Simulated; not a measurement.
# (110) slab of zincblende AlAs, 18.1 Å thick as cut, bare faces

Aim: relax the faces, then place the frontier levels against the vacuum by PBEsol and HSE06.

All numbers are computed with an electronic-structure code (PAW, plane waves).

## (1) The starting cell

20 atoms (10 Al, 10 As); a = 4.012 Å, b = 5.674 Å, c = 31.055 Å, α = 90.00°, β = 90.00°, γ = 90.00°. All atoms were shaken off their sites by about 0.02 Å along each axis.

The runs, in order: (2) PBEsol relaxation at a 6×4×1 mesh, on 1 × data-centre GPU with 4 threads; (3) HSE06 single point at a 4×3×1 mesh, on 1 × data-centre GPU with 4 threads.

## (2) Relaxation of the positions (PBEsol)

The input, in.yaml:

```yaml
crystal:
  lattice:
    - [2.837049, -2.837049, 0.000000]
    - [0.000000, 0.000000, 5.674099]
    - [-21.959110, -21.959110, 0.000000]
  atoms:
    - { symbol: Al, position: [0.000455, 0.998695, 0.726642] }
    - { symbol: Al, position: [0.001804, 0.998557, 0.467347] }
    - { symbol: Al, position: [0.990875, 0.001463, 0.209151] }
    - { symbol: Al, position: [0.004289, 0.000570, 0.597001] }
    - { symbol: Al, position: [0.999966, 0.000995, 0.338638] }
    - { symbol: Al, position: [0.501429, 0.497117, 0.660488] }
    - { symbol: Al, position: [0.491304, 0.503317, 0.402280] }
    - { symbol: Al, position: [0.501591, 0.497186, 0.789893] }
    - { symbol: Al, position: [0.498113, 0.502824, 0.531892] }
    - { symbol: Al, position: [0.510374, 0.499540, 0.274090] }
    - { symbol: As, position: [0.996897, 0.251749, 0.661353] }
    - { symbol: As, position: [0.994350, 0.248248, 0.402026] }
    - { symbol: As, position: [0.003827, 0.253423, 0.790366] }
    - { symbol: As, position: [0.998258, 0.252180, 0.533418] }
    - { symbol: As, position: [0.997436, 0.256824, 0.274562] }
    - { symbol: As, position: [0.505524, 0.749981, 0.597055] }
    - { symbol: As, position: [0.492912, 0.749079, 0.338477] }
    - { symbol: As, position: [0.492056, 0.743715, 0.726590] }
    - { symbol: As, position: [0.493221, 0.750885, 0.467742] }
    - { symbol: As, position: [0.498361, 0.747628, 0.210220] }
kpoints:
  mp_grid: { grid: [6, 4, 1] }
hamiltonian:
  xc: pbesol
scf:
  occupations: { method: fermi_dirac, width: 0.01 }
relax:
  f_tol: 0.03
  max_steps: 80
  escape_saddle: false
  adjacent_minimum: "off"
output:
  forces: true
  eigenvalues: true
  populations: true
```

Started as:

```console
$ dft run in.yaml --threads 4 --pin off --max-ram 38950MiB --runs-dir r --events-out ev --progress --plain --backend cuda --devices 0, --max-vram 37GiB
```

The program printed:

```text
Pseudopotentials: kind: paw
Functional definition: PBEsol
  exchange = pbesol_x
  correlation = pbesol_c
Crystal: 20 atoms, lattice volume = 706.982 Å³
Basis set: ecut = 420 eV, 13941 PW (Γ), exchange–correlation on 54×80×432 points (8 copies of the dense FFT grid, shifted against one another)
Bands: 110, of which v1, the nominal top of the filled ones, is band 90 counted from 1 (89 counted from 0)
Symmetry: 1 space group operations
Space group: P1 (ITA 1), of the structure as read, at distance tolerance 8.9e-5 Å
k-points: 14 of 24 (time reversal used)
Non-local potential: Al, projectors of the file, l = 0: 2, l = 1: 2, l = 2: 1
Non-local potential: As, projectors of the file, l = 0: 2, l = 1: 2, l = 2: 3, l = 3: 1
PAW form: soft (Blöchl's): semilocal exchange-correlation on the pseudo side does not see the compensation charge
PAW frozen core: Al, regenerated for the run's functional, and the local potential with it (the file was generated under x = pbe(κ = 0.804, μ = 0.2195149727645171), c = pbe(β = 0.06672455060314922))
PAW frozen core: As, regenerated for the run's functional, and the local potential with it (the file was generated under x = pbe(κ = 0.804, μ = 0.2195149727645171), c = pbe(β = 0.06672455060314922))
PAW one-centre angular grid: Al, 110 points (default); XC on 64 Gauss nodes
PAW one-centre angular grid: As, 590 points (default); XC on 64 Gauss nodes
Initial density: superposition of atomic densities (neutral atoms: chi_scale 0, normalization atom), corrected by the library's trained network
Initial wavefunctions: pseudopotential atomic-orbital guess
Functional: x = pbesol(κ = 0.804, μ = 0.12345679012345678), c = pbesol(β = 0.046)
SCF iter   1: F=—  HF=-53380.575420 eV  |F-HF|=—  |Δ(HF+E_count)|=         —  Δρ=2.44e-3  dr2=1.13e-1  ethr=1.77e-3  ⟨swp⟩=6.9  Hψ=6326  notcnv=0  defer=13
preconditioner: auto → Resta (q_TF=auto, 2.172 Å⁻¹)  ε∞=3.4  [insulator: Δε(μ)=0.884 eV  Ē_g=7.989 eV  σ=0.010 eV  W_gap=1.00  n_scr=132 (ndim 8)  ℏωp=12.5 eV  f_vac=0.323  D(μ)=0.00/eV (n_scr^D=0)  ε∞_Penn≈3.4  vacuum switching on, ρ_ref=4.6e-3 e/Å³]
SCF iter   2: F=—  HF=-53380.552645 eV  |F-HF|=—  |Δ(HF+E_count)|=   2.28e-2  Δρ=1.36e-3  dr2=2.53e-2  ethr=6.25e-5  ⟨swp⟩=2.9  Hψ=2173  notcnv=0  defer=200
SCF iter   3: F=—  HF=-53380.551740 eV  |F-HF|=—  |Δ(HF+E_count)|=   9.05e-4  Δρ=5.97e-4  dr2=1.35e-2  ethr=1.41e-5  ⟨swp⟩=2.4  Hψ=1803  notcnv=0  defer=200
SCF iter   4: F=—  HF=-53380.551558 eV  |F-HF|=—  |Δ(HF+E_count)|=   1.82e-4  Δρ=2.06e-4  dr2=1.46e-3  ethr=7.53e-6  ⟨swp⟩=2.1  Hψ=1714  notcnv=0  defer=200
SCF iter   5: F=—  HF=-53380.551611 eV  |F-HF|=—  |Δ(HF+E_count)|=   5.33e-5  Δρ=7.52e-5  dr2=7.82e-5  ethr=8.14e-7  ⟨swp⟩=2.1  Hψ=2058  notcnv=0  defer=200
SCF iter   6: F=-53380.551654 eV  HF=-53380.551654 eV  |F-HF|=1.20e-7  |Δ(HF+E_count)|=   4.32e-5  Δρ=3.10e-5  dr2=1.78e-5  ethr=1.25e-8  ⟨swp⟩=15.1  Hψ=7624  notcnv=0
SCF 1 converged in 6 iterations: F = -53380.551654 eV  dr2 = 1.78e-5
relax step   1: F+E_penalty+E_count = -53380.55165434 eV  Δ(F+E_penalty+E_count) = +0.000e0 eV  max|allowed force component| = 1.240e0 eV/Å  Δτ_max = 0.0000 Å  (6 SCF iters, dr2 threshold 2.25e-5 eV, accepted)
Initial density: handed on by an earlier stage of this run
Initial wavefunctions: those handed on with the density
iter 1 solved again at ethr=4.79e-5 eV; its pass at ethr=3.10e-3 eV (dr2=8.61e-2 eV) is discarded
SCF iter   1: F=—  HF=-53381.472648 eV  |F-HF|=—  |Δ(HF+E_count)|=         —  Δρ=2.81e-3  dr2=8.39e-2  ethr=4.79e-5  ⟨swp⟩=2.1  Hψ=4907  notcnv=0  defer=204
preconditioner: auto → Resta (q_TF=auto, 2.172 Å⁻¹)  ε∞=3.4  [insulator: Δε(μ)=1.191 eV  Ē_g=8.056 eV  σ=0.010 eV  W_gap=1.00  n_scr=132 (ndim 8)  ℏωp=12.5 eV  f_vac=0.328  D(μ)=0.00/eV (n_scr^D=0)  ε∞_Penn≈3.4  vacuum switching on, ρ_ref=4.7e-3 e/Å³]
SCF iter   2: F=—  HF=-53381.466802 eV  |F-HF|=—  |Δ(HF+E_count)|=   5.85e-3  Δρ=1.52e-3  dr2=1.99e-2  ethr=4.66e-5  ⟨swp⟩=2.9  Hψ=1795  notcnv=0  defer=204
SCF iter   3: F=—  HF=-53381.468854 eV  |F-HF|=—  |Δ(HF+E_count)|=   2.05e-3  Δρ=3.80e-4  dr2=3.67e-3  ethr=1.11e-5  ⟨swp⟩=3.0  Hψ=2095  notcnv=0  defer=204
SCF iter   4: F=—  HF=-53381.468983 eV  |F-HF|=—  |Δ(HF+E_count)|=   1.29e-4  Δρ=1.27e-4  dr2=4.72e-4  ethr=2.04e-6  ⟨swp⟩=2.1  Hψ=2146  notcnv=0  defer=204
SCF iter   5: F=—  HF=-53381.469104 eV  |F-HF|=—  |Δ(HF+E_count)|=   1.22e-4  Δρ=6.08e-5  dr2=2.52e-4  ethr=2.62e-7  ⟨swp⟩=2.0  Hψ=1787  notcnv=0  defer=204
SCF iter   6: F=-53381.469120 eV  HF=-53381.469114 eV  |F-HF|=5.27e-6  |Δ(HF+E_count)|=   1.00e-5  Δρ=2.45e-5  dr2=1.05e-5  ethr=5.34e-8  ⟨swp⟩=13.1  Hψ=7252  notcnv=0
SCF 2 converged in 6 iterations: F = -53381.469120 eV  dr2 = 1.05e-5
relax step   2: F+E_penalty+E_count = -53381.46911954 eV  Δ(F+E_penalty+E_count) = -9.175e-1 eV  max|allowed force component| = 7.637e-1 eV/Å  Δτ_max = 0.1949 Å  (6 SCF iters, dr2 threshold 9.61e-5 eV, accepted)
SCF iter   1: F=—  HF=-53381.946554 eV  |F-HF|=—  |Δ(HF+E_count)|=         —  Δρ=2.86e-3  dr2=7.42e-2  ethr=4.63e-4  ⟨swp⟩=4.1  Hψ=3349  notcnv=0  defer=159
preconditioner: auto → Resta (q_TF=auto, 2.172 Å⁻¹)  ε∞=3.4  [insulator: Δε(μ)=1.184 eV  Ē_g=8.080 eV  σ=0.010 eV  W_gap=1.00  n_scr=132 (ndim 8)  ℏωp=12.5 eV  f_vac=0.331  D(μ)=0.00/eV (n_scr^D=0)  ε∞_Penn≈3.4  vacuum switching on, ρ_ref=4.7e-3 e/Å³]
SCF iter   2: F=—  HF=-53381.946182 eV  |F-HF|=—  |Δ(HF+E_count)|=   3.72e-4  Δρ=1.60e-3  dr2=2.37e-2  ethr=4.12e-5  ⟨swp⟩=2.9  Hψ=2223  notcnv=0  defer=207
SCF iter   3: F=—  HF=-53381.951808 eV  |F-HF|=—  |Δ(HF+E_count)|=   5.63e-3  Δρ=2.92e-4  dr2=3.13e-3  ethr=1.32e-5  ⟨swp⟩=3.0  Hψ=1924  notcnv=0  defer=207
SCF 3 converged in 6 iterations: F = -53381.952246 eV  dr2 = 1.17e-5
relax step   3: F+E_penalty+E_count = -53381.95224582 eV  Δ(F+E_penalty+E_count) = -4.831e-1 eV  max|allowed force component| = 3.439e-1 eV/Å  Δτ_max = 0.1948 Å  (6 SCF iters, dr2 threshold 3.65e-5 eV, accepted)
SCF iter   1: F=—  HF=-53382.088066 eV  |F-HF|=—  |Δ(HF+E_count)|=         —  Δρ=2.75e-3  dr2=6.47e-2  ethr=3.44e-4  ⟨swp⟩=4.1  Hψ=3209  notcnv=0  defer=182
preconditioner: auto → Resta (q_TF=auto, 2.172 Å⁻¹)  ε∞=3.4  [insulator: Δε(μ)=0.962 eV  Ē_g=8.092 eV  σ=0.010 eV  W_gap=1.00  n_scr=132 (ndim 8)  ℏωp=12.5 eV  f_vac=0.335  D(μ)=0.00/eV (n_scr^D=0)  ε∞_Penn≈3.4  vacuum switching on, ρ_ref=4.7e-3 e/Å³]
SCF iter   2: F=—  HF=-53382.088557 eV  |F-HF|=—  |Δ(HF+E_count)|=   4.91e-4  Δρ=1.54e-3  dr2=2.04e-2  ethr=3.59e-5  ⟨swp⟩=2.9  Hψ=2178  notcnv=0  defer=199
SCF iter   3: F=—  HF=-53382.095285 eV  |F-HF|=—  |Δ(HF+E_count)|=   6.73e-3  Δρ=4.51e-4  dr2=1.17e-2  ethr=1.13e-5  ⟨swp⟩=3.2  Hψ=1950  notcnv=0  defer=199
SCF iter   4: F=—  HF=-53382.094920 eV  |F-HF|=—  |Δ(HF+E_count)|=   3.65e-4  Δρ=1.62e-4  dr2=1.10e-3  ethr=6.49e-6  ⟨swp⟩=2.5  Hψ=1772  notcnv=0  defer=199
SCF iter   5: F=—  HF=-53382.095100 eV  |F-HF|=—  |Δ(HF+E_count)|=   1.80e-4  Δρ=6.22e-5  dr2=8.71e-5  ethr=6.14e-7  ⟨swp⟩=2.1  Hψ=1887  notcnv=0  defer=199
SCF iter   6: F=-53382.095149 eV  HF=-53382.095145 eV  |F-HF|=4.82e-6  |Δ(HF+E_count)|=   4.49e-5  Δρ=2.39e-5  dr2=9.24e-6  ethr=1.33e-8  ⟨swp⟩=14.7  Hψ=7495  notcnv=0
SCF 4 converged in 6 iterations: F = -53382.095149 eV  dr2 = 9.24e-6
relax step   4: F+E_penalty+E_count = -53382.09514949 eV  Δ(F+E_penalty+E_count) = -1.429e-1 eV  max|allowed force component| = 8.706e-2 eV/Å  Δτ_max = 0.1943 Å  (6 SCF iters, dr2 threshold 2.40e-5 eV, accepted)
SCF iter   1: F=—  HF=-53382.104843 eV  |F-HF|=—  |Δ(HF+E_count)|=         —  Δρ=1.13e-3  dr2=9.65e-3  ethr=4.69e-5  ⟨swp⟩=3.9  Hψ=2675  notcnv=0  defer=198
preconditioner: auto → Resta (q_TF=auto, 2.172 Å⁻¹)  ε∞=3.4  [insulator: Δε(μ)=0.910 eV  Ē_g=8.103 eV  σ=0.010 eV  W_gap=1.00  n_scr=132 (ndim 8)  ℏωp=12.5 eV  f_vac=0.335  D(μ)=0.00/eV (n_scr^D=0)  ε∞_Penn≈3.4  vacuum switching on, ρ_ref=4.8e-3 e/Å³]
SCF iter   2: F=—  HF=-53382.103896 eV  |F-HF|=—  |Δ(HF+E_count)|=   9.48e-4  Δρ=6.23e-4  dr2=2.85e-3  ethr=5.36e-6  ⟨swp⟩=2.0  Hψ=1862  notcnv=0  defer=198
SCF iter   3: F=—  HF=-53382.104261 eV  |F-HF|=—  |Δ(HF+E_count)|=   3.66e-4  Δρ=2.26e-4  dr2=1.50e-3  ethr=1.58e-6  ⟨swp⟩=2.9  Hψ=1821  notcnv=0  defer=198
SCF iter   4: F=—  HF=-53382.104273 eV  |F-HF|=—  |Δ(HF+E_count)|=   1.12e-5  Δρ=4.22e-5  dr2=4.43e-5  ethr=8.32e-7  ⟨swp⟩=2.5  Hψ=1692  notcnv=0  defer=198
SCF iter   5: F=—  HF=-53382.104405 eV  |F-HF|=—  |Δ(HF+E_count)|=   1.32e-4  Δρ=1.59e-5  dr2=7.56e-6  ethr=2.46e-8  ⟨swp⟩=2.0  Hψ=2144  notcnv=0  defer=198
SCF iter   6: F=—  HF=-53382.104406 eV  |F-HF|=—  |Δ(HF+E_count)|=   1.11e-6  Δρ=6.30e-6  dr2=7.12e-7  ethr=4.20e-9  ⟨swp⟩=2.0  Hψ=2614  notcnv=0  defer=198
SCF iter   7: F=—  HF=-53382.104407 eV  |F-HF|=—  |Δ(HF+E_count)|=   6.79e-7  Δρ=2.36e-6  dr2=3.06e-7  ethr=3.95e-10  ⟨swp⟩=2.0  Hψ=2602  notcnv=0  defer=198
SCF iter   8: F=-53382.104407 eV  HF=-53382.104407 eV  |F-HF|=7.36e-9  |Δ(HF+E_count)|=   1.23e-8  Δρ=1.02e-6  dr2=3.03e-8  ethr=5.56e-11  ⟨swp⟩=12.3  Hψ=7255  notcnv=0
SCF 5 converged in 8 iterations: F = -53382.104407 eV  dr2 = 3.03e-8
relax step   5: F+E_penalty+E_count = -53382.10440659 eV  Δ(F+E_penalty+E_count) = -9.257e-3 eV  max|allowed force component| = 1.127e-2 eV/Å  Δτ_max = 0.0524 Å  (8 SCF iters, accepted)
SCF converged after 8 iterations
Free energy (F): -53382.104407 eV
Harris-Foulkes:  -53382.104407 eV  (|F-HF|=7.36e-9)
Internal energy: -53382.104407 eV  (E = F + TS)
E sigma→0 (E₀):  -53382.104407 eV
Fermi energy:    2.565754 eV
--- Per-component energies (eV) ---
  E_band       = -3417.993419
  E_kinetic    = 1259.426640
  E_local      = -103967.861390  (includes V_loc(G=0)·N_el)
  E_nonlocal   = -6577.050304
  E_hartree    = 52338.385272
  E_xc         = -1176.114550
  E_vxc        = -1078.214040  (∫ρ·V_xc dr)
  E_paw        = -22480.690931  (= ΣΔE_a)
  E_vpaw       = 2268.904763  (= ΣTr[D̂ρ^β])
  E_aug_tail   = 0.000053  (compensation charges beyond the density's cutoff)
  E_ewald      = 27211.945127
  E_core_change = 9.855677  (= ΣΔE_core)
  E_smearing   = -0.000000  (= −TS)
  E_closure    = -0.000000  (closes the sum)
  Σ components = -53382.104407   (vs F -53382.104407, Δ=0.00e0)
--- Forces (eV/Å), atoms counted from 1 ---
  atom   1  Al    -0.00391195    -0.00566061     0.00626119
  atom   2  Al     0.00181452     0.00121692     0.00498186
  atom   3  Al     0.00162106     0.00158539    -0.00821458
  atom   4  Al     0.00061561     0.00123559     0.00507817
  atom   5  Al    -0.00115481    -0.00351137    -0.00237238
  atom   6  Al     0.00257436     0.00229833    -0.00482209
  atom   7  Al    -0.00037712    -0.00117136     0.00174874
  atom   8  Al    -0.00292529     0.00180548    -0.00624057
  atom   9  Al    -0.00177316    -0.00161215     0.00119624
  atom  10  Al     0.00213643     0.00472303     0.00386660
  atom  11  As    -0.00384872    -0.00297383     0.00000227
  atom  12  As    -0.00836241    -0.00729678    -0.00125322
  atom  13  As     0.00586289     0.00514389     0.00910746
  atom  14  As    -0.00179712    -0.00305473    -0.00024298
  atom  15  As    -0.00163735    -0.00136525    -0.01127245
  atom  16  As     0.00772809     0.00729359     0.00044860
  atom  17  As     0.00464069     0.00417352     0.00078295
  atom  18  As     0.00046934    -0.00053645    -0.01001235
  atom  19  As     0.00185914     0.00350304     0.00068040
  atom  20  As    -0.00354753    -0.00581604     0.01026363
  max |Σ_I F_I| component: 1.98e-5 eV/Å
--- Band table (eV; the first three rows and the last of 14) ---
  k-point 0: bands = [... 78 lower levels ..., "0.7293", "0.7846", "1.1164", "1.3387", "1.4521", "1.5076", "1.7293", "1.8978", "1.9406", "1.9910", "2.0713", "2.1144", "3.5576", "3.7685", "4.0471", "4.0966", "4.3311", "4.6424", "4.7418", "4.8784", "5.1946", "5.4619", "5.5647", "5.6423", ... 8 higher levels ...]
  k-point 1: bands = [... 78 lower levels ..., "0.8664", "0.8839", "1.1850", "1.2365", "1.4297", "1.5751", "1.5832", "1.6322", "1.6724", "1.6771", "1.7812", "1.8195", "3.8492", "4.0450", "4.3929", "4.5456", "4.5571", "4.7220", "4.8040", "4.9125", "4.9965", "5.1031", "5.2554", "5.5359", ... 8 higher levels ...]
  k-point 2: bands = [... 78 lower levels ..., "0.9489", "0.9494", "1.0626", "1.0635", "1.1486", "1.1500", "1.2149", "1.2160", "1.3678", "1.3679", "1.5900", "1.5907", "4.1114", "4.1124", "4.4141", "4.4147", "4.7632", "4.7637", "4.9133", "4.9137", "5.1073", "5.1081", "5.8220", "5.8224", ... 8 higher levels ...]
  k-point 13: bands = [... 78 lower levels ..., "0.0759", "0.0761", "0.4927", "0.4929", "0.6922", "0.6927", "1.0382", "1.0384", "1.2505", "1.2514", "1.5969", "1.5975", "3.9623", "3.9629", "4.7545", "4.7548", "5.3317", "5.3323", "5.7237", "5.7242", "6.0809", "6.0820", "6.2252", "6.2257", ... 8 higher levels ...]
--- Relaxed structure (5 steps of the walk, 5 accepted, 0 SCFs on fresh bases) ---
  F+E_penalty+E_count = -53382.10440659 eV   max|allowed force component| = 1.127e-2 eV/Å
  atoms:
    - { symbol: Al, position: [-0.0009218111928666062, 1.0156000472758842, 0.7292314314684772] }
    - { symbol: Al, position: [-0.001429692543284622, 1.009267774738905, 0.46797488657434405] }
[... 18 atoms left out; the next input holds them all, rounded ...]
--- Löwdin populations: 20 sites ---
  site symbol       q [e]
     0     Al      2.6370
     1     Al      2.6060
     2     Al      2.5017
     3     Al      2.6059
     4     Al      2.6209
     5     Al      2.6209
     6     Al      2.6059
     7     Al      2.5017
     8     Al      2.6060
     9     Al      2.6370
    10     As     15.3497
    11     As     15.3393
    12     As     15.3558
    13     As     15.3439
    14     As     15.3463
    15     As     15.3393
    16     As     15.3497
    17     As     15.3463
    18     As     15.3439
    19     As     15.3559
  spilling = 0.003262 (of n_electrons = 180.000000)
```

It took 11 s on 1 × data-centre GPU with 4 threads, shared host; peak host memory 1.4 GiB.

Step by step:

| accepted step | energy change (eV) | largest force component (eV/Å) | SCF cycles |
| --- | --- | --- | --- |
| 1 | 0.000 | 1.240 | 6 |
| 2 | -0.917 | 0.764 | 6 |
| 3 | -1.401 | 0.344 | 6 |
| 4 | -1.543 | 0.087 | 6 |
| 5 | -1.553 | 0.011 | 8 |

Largest shifts, less the median shift:

| atom | shift (Å) | dx | dy | dz |
| --- | --- | --- | --- | --- |
| Al3 | 0.664 | -0.335 | -0.375 | -0.434 |
| Al8 | 0.634 | 0.334 | 0.345 | -0.414 |
| As20 | 0.302 | 0.186 | 0.188 | -0.146 |
| As13 | 0.301 | -0.181 | -0.156 | -0.183 |
| Al10 | 0.128 | 0.043 | 0.111 | 0.046 |
| Al1 | 0.091 | -0.059 | -0.051 | 0.047 |
| As18 | 0.086 | 0.049 | 0.009 | 0.070 |
| As12 | 0.051 | -0.019 | -0.042 | 0.021 |

Bonds in the relaxed cell, counted within a distance cut:

| pair | count | mean (Å) | spread (Å) | least | most |
| --- | --- | --- | --- | --- | --- |
| Al–As | 38 | 2.456 | 0.015 | 2.423 | 2.485 |

At a 6×4×1 mesh the filled levels end at 2.114 eV and the empty ones begin at 3.024 eV, a spacing of 0.91 eV.

The top filled level lies 5.35 eV and the lowest empty level 4.44 eV below the vacuum level.

(Continued in part 2 of 2.)
